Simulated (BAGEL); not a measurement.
# ROHF/6-31G(d) (density fitting with qzvpp-jkfit, spherical functions) run of SiHCl2O2 (SMILES [O][Si](O)(Cl)Cl)

What is the vertical doublet–quartet gap of SiHCl2O2 at ROHF/6-31G* (density fitting with qzvpp-jkfit, spherical functions)? 

The calculation is run with BAGEL 1.2.2.

7 further runs of the same task are left out: 7 that didn't finish. Runs told in other sessions of the task aren't counted.

## (1) The structure to begin with

SiHCl2O2: 6 atoms, total charge 0, spin state doublet. SMILES: `[O][Si](O)(Cl)Cl`. The shape is that of a PBE0-D4/def2-TZVP optimisation. This is one conformer, not always the lowest.

Bond lengths: O1–Si2 1.648 Å, Si2–O3 1.616 Å, Si2–Cl4 2.015 Å, Si2–Cl5 2.031 Å, O3–H6 0.960 Å. Angles: O1–Si2–O3 113.7°, O1–Si2–Cl4 113.2°, O1–Si2–Cl5 98.7°, O3–Si2–Cl4 105.7°, O3–Si2–Cl5 114.0°, Cl4–Si2–Cl5 111.7°, Si2–O3–H6 117.6°.

## (2) A single-point energy at ROHF/6-31G(d) (density fitting with qzvpp-jkfit, spherical functions)

job.json reads:

```json
{ "bagel": [

{
  "title": "molecule",
  "basis": "6-31gs.json",
  "df_basis": "qzvpp-jkfit",
  "angstrom": true,
  "geometry": [
    { "atom": "O", "xyz": [      -1.226100,       0.180900,       1.211600 ] },
    { "atom": "Si", "xyz": [      -0.270900,       0.041200,      -0.123700 ] },
    { "atom": "O", "xyz": [       1.051900,      -0.855800,       0.114900 ] },
    { "atom": "Cl", "xyz": [      -1.218400,      -0.789200,      -1.696000 ] },
    { "atom": "Cl", "xyz": [       0.111400,       2.012000,      -0.434200 ] },
    { "atom": "H", "xyz": [       1.594100,      -0.653200,       0.881200 ] }
  ]
},

{
  "title": "rohf",
  "nopen": 1
},

{
  "title": "print",
  "file": "orbitals.molden",
  "orbitals": true
}

]}
```

The basis set 6-31G* is read from a file made from the Basis Set Exchange's data (not shown).

Launch:

```sh
$ BAGEL_NUM_THREADS=1 BAGEL job.json > job.out
```

The log of the run, cut to the lines that bear on the results:

```text
* using 1 threads per process

  ===============================================================
  ===============================================================

  *** Geometry ***

  { "atom" : "O", "xyz" : [     -2.316993,      0.341851,      2.289592 ] },
  { "atom" : "Si", "xyz" : [     -0.511927,      0.077857,     -0.233759 ] },
  { "atom" : "O", "xyz" : [      1.987803,     -1.617228,      0.217130 ] },
  { "atom" : "Cl", "xyz" : [     -2.302442,     -1.491372,     -3.204976 ] },
  { "atom" : "Cl", "xyz" : [      0.210515,      3.802129,     -0.820519 ] },
  { "atom" : "H", "xyz" : [      3.012412,     -1.234369,      1.665227 ] },

  Number of auxiliary basis functions:      556

  Since a DF basis is specified, we compute 2- and 3-index integrals:
    o Being stored without compression. Storage requirement is 0.031 GB

  Number of basis functions:       84
  Number of electrons      :       65

    * METHOD: MOLECULE                             0.30

  *** Open-shell HF ***

  === Nuclear Repulsion ===
   366.8584939860

      * DIIS with orbital gradients will be used.

  === ROHF iteration (6-31gs.json) ===
      0      -1357.75762888          0.05005890           0.22
      1      -1357.79150542          0.05340220           0.22
      2      -1357.79546544          0.04855064           0.21
      3      -1358.27973790          0.00818783           0.21
      4      -1358.30776257          0.00374467           0.22
      5      -1358.31830016          0.00133424           0.22
      6      -1358.32018558          0.00052073           0.22
      7      -1358.32045319          0.00025705           0.22
      8      -1358.32050385          0.00018342           0.22
      9      -1358.32054661          0.00015987           0.22
     10      -1358.32061495          0.00012995           0.21
     11      -1358.32068770          0.00010186           0.22
     12      -1358.32072442          0.00009432           0.22
     13      -1358.32074482          0.00009205           0.22
     14      -1358.32077558          0.00008999           0.22
     15      -1358.32079805          0.00008728           0.22
     16      -1358.32094107          0.00007742           0.21
     17      -1358.32106044          0.00009079           0.22
     18      -1358.32109673          0.00006810           0.22
     19      -1358.32112021          0.00010630           0.21
     20      -1358.32112907          0.00009487           0.22
     21      -1358.32101197          0.00006030           0.21
     22      -1358.32106450          0.00006893           0.22
     23      -1358.32107336          0.00005160           0.22
     24      -1358.32107927          0.00005009           0.21
     25      -1358.32108978          0.00005025           0.21
     26      -1358.32109350          0.00004440           0.21
[... 12 lines of this table left out ...]
     39      -1358.32116886          0.00000094           0.21
     40      -1358.32116891          0.00000043           0.21
     41      -1358.32116892          0.00000029           0.21
     42      -1358.32116892          0.00000018           0.21
     43      -1358.32116893          0.00000018           0.21
     44      -1358.32116893          0.00000015           0.22
     45      -1358.32116893          0.00000013           0.21
     46      -1358.32116893          0.00000011           0.21
     47      -1358.32116893          0.00000008           0.21
     48      -1358.32116893          0.00000005           0.21
     49      -1358.32116893          0.00000002           0.21
     50      -1358.32116893          0.00000001           0.21
     51      -1358.32116893          0.00000001           0.21
    * SCF iteration converged.

    * S^2 (ROHF) is 0.7500

    * Permanent dipole moment:
           (   -0.639994,     0.144669,    -0.525784) a.u.

    * METHOD: ROHF                                11.37

    * METHOD: PRINT                                0.01

  ===============================================================
```

It took 12 s on 1 thread of Arm Neoverse V2, shared host; peak memory 0.14 GiB.

## (3) The quartet

job.json reads:

```json
{ "bagel" : [

{
  "title" : "molecule",
  "basis" : "6-31gs.json",
  "df_basis" : "qzvpp-jkfit",
  "angstrom" : true,
  "geometry" : [
    { "atom" : "O", "xyz" : [      -1.226100,       0.180900,       1.211600 ] },
    { "atom" : "Si", "xyz" : [      -0.270900,       0.041200,      -0.123700 ] },
    { "atom" : "O", "xyz" : [       1.051900,      -0.855800,       0.114900 ] },
    { "atom" : "Cl", "xyz" : [      -1.218400,      -0.789200,      -1.696000 ] },
    { "atom" : "Cl", "xyz" : [       0.111400,       2.012000,      -0.434200 ] },
    { "atom" : "H", "xyz" : [       1.594100,      -0.653200,       0.881200 ] }
  ]
},

{
  "title" : "rohf",
  "nopen" : 3
},

{
  "title" : "print",
  "file" : "orbitals.molden",
  "orbitals" : true
}

]}
```

The basis set 6-31G* is read from a file made from the Basis Set Exchange's data (not shown).

Launch:

```sh
$ BAGEL_NUM_THREADS=1 BAGEL job.json > job.out
```

The log of the run:

```text
* using 1 threads per process

  ===============================================================
  ===============================================================

  *** Geometry ***

  { "atom" : "O", "xyz" : [     -2.316993,      0.341851,      2.289592 ] },
  { "atom" : "Si", "xyz" : [     -0.511927,      0.077857,     -0.233759 ] },
  { "atom" : "O", "xyz" : [      1.987803,     -1.617228,      0.217130 ] },
  { "atom" : "Cl", "xyz" : [     -2.302442,     -1.491372,     -3.204976 ] },
  { "atom" : "Cl", "xyz" : [      0.210515,      3.802129,     -0.820519 ] },
  { "atom" : "H", "xyz" : [      3.012412,     -1.234369,      1.665227 ] },

  Number of auxiliary basis functions:      556

  Since a DF basis is specified, we compute 2- and 3-index integrals:
    o Being stored without compression. Storage requirement is 0.031 GB

  Number of basis functions:       84
  Number of electrons      :       65

    * METHOD: MOLECULE                             0.29

  *** Open-shell HF ***

  === Nuclear Repulsion ===
   366.8584939860

      * DIIS with orbital gradients will be used.

  === ROHF iteration (6-31gs.json) ===
      0      -1357.29849583          0.05116869           0.20
      1      -1356.90948444          0.06790493           0.20
      2      -1355.93497258          0.08433732           0.21
      3      -1357.81324058          0.02296980           0.20
      4      -1357.93100006          0.00955167           0.20
      5      -1357.95745411          0.00354100           0.21
      6      -1357.96570142          0.00184259           0.20
      7      -1357.97066781          0.00128802           0.20
      8      -1357.97740987          0.00100549           0.20
      9      -1357.98170535          0.00072769           0.20
     10      -1357.98463168          0.00051558           0.20
     11      -1357.98538839          0.00046756           0.20
     12      -1357.98629657          0.00027334           0.20
     13      -1357.98660159          0.00020590           0.20
     14      -1357.98681455          0.00018772           0.20
     15      -1357.98677966          0.00012288           0.20
     16      -1357.98689532          0.00008754           0.20
     17      -1357.98690600          0.00005880           0.20
     18      -1357.98691636          0.00004208           0.20
     19      -1357.98692038          0.00003021           0.20
     20      -1357.98692274          0.00002110           0.20
     21      -1357.98692529          0.00001521           0.20
     22      -1357.98692798          0.00001184           0.20
     23      -1357.98692938          0.00000994           0.20
     24      -1357.98693056          0.00000677           0.20
     25      -1357.98693057          0.00000519           0.20
     26      -1357.98693087          0.00000386           0.20
     27      -1357.98693043          0.00000278           0.20
     28      -1357.98693011          0.00000223           0.20
     29      -1357.98693042          0.00000143           0.20
     30      -1357.98693029          0.00000089           0.20
     31      -1357.98693031          0.00000061           0.20
     32      -1357.98693028          0.00000044           0.19
     33      -1357.98693026          0.00000031           0.20
     34      -1357.98693024          0.00000022           0.19
     35      -1357.98693022          0.00000017           0.20
     36      -1357.98693023          0.00000013           0.20
     37      -1357.98693023          0.00000009           0.19
     38      -1357.98693024          0.00000005           0.19
     39      -1357.98693024          0.00000004           0.19
     40      -1357.98693024          0.00000002           0.20
     41      -1357.98693024          0.00000001           0.20
     42      -1357.98693024          0.00000001           0.20
     43      -1357.98693024          0.00000001           0.20
    * SCF iteration converged.

    * S^2 (ROHF) is 3.7500

    * Permanent dipole moment:
           (   -0.106320,    -0.504060,    -1.588599) a.u.

    * METHOD: ROHF                                 8.92

    * METHOD: PRINT                                0.01

  ===============================================================
```

Wall time 9.6 s (1 thread of Arm Neoverse V2, shared host); peak memory 0.14 GiB.

## (4) Summary of results

Level: ROHF/6-31G* (density fitting with qzvpp-jkfit, spherical functions).

| quantity | value |
| --- | --- |
| doublet: total energy | -1358.32117 Eh |
| doublet: dipole moment | 2.14 D |
| doublet: ⟨S²⟩ | 0.750 |
| quartet: total energy | -1357.98693 Eh |
| quartet: dipole moment | 4.24 D |
| quartet: ⟨S²⟩ | 3.750 |
| vertical energy of the quartet above the doublet | 9.095 eV |

In words: At this shape the quartet lies 9.10 eV (210 kcal/mol) above the doublet.
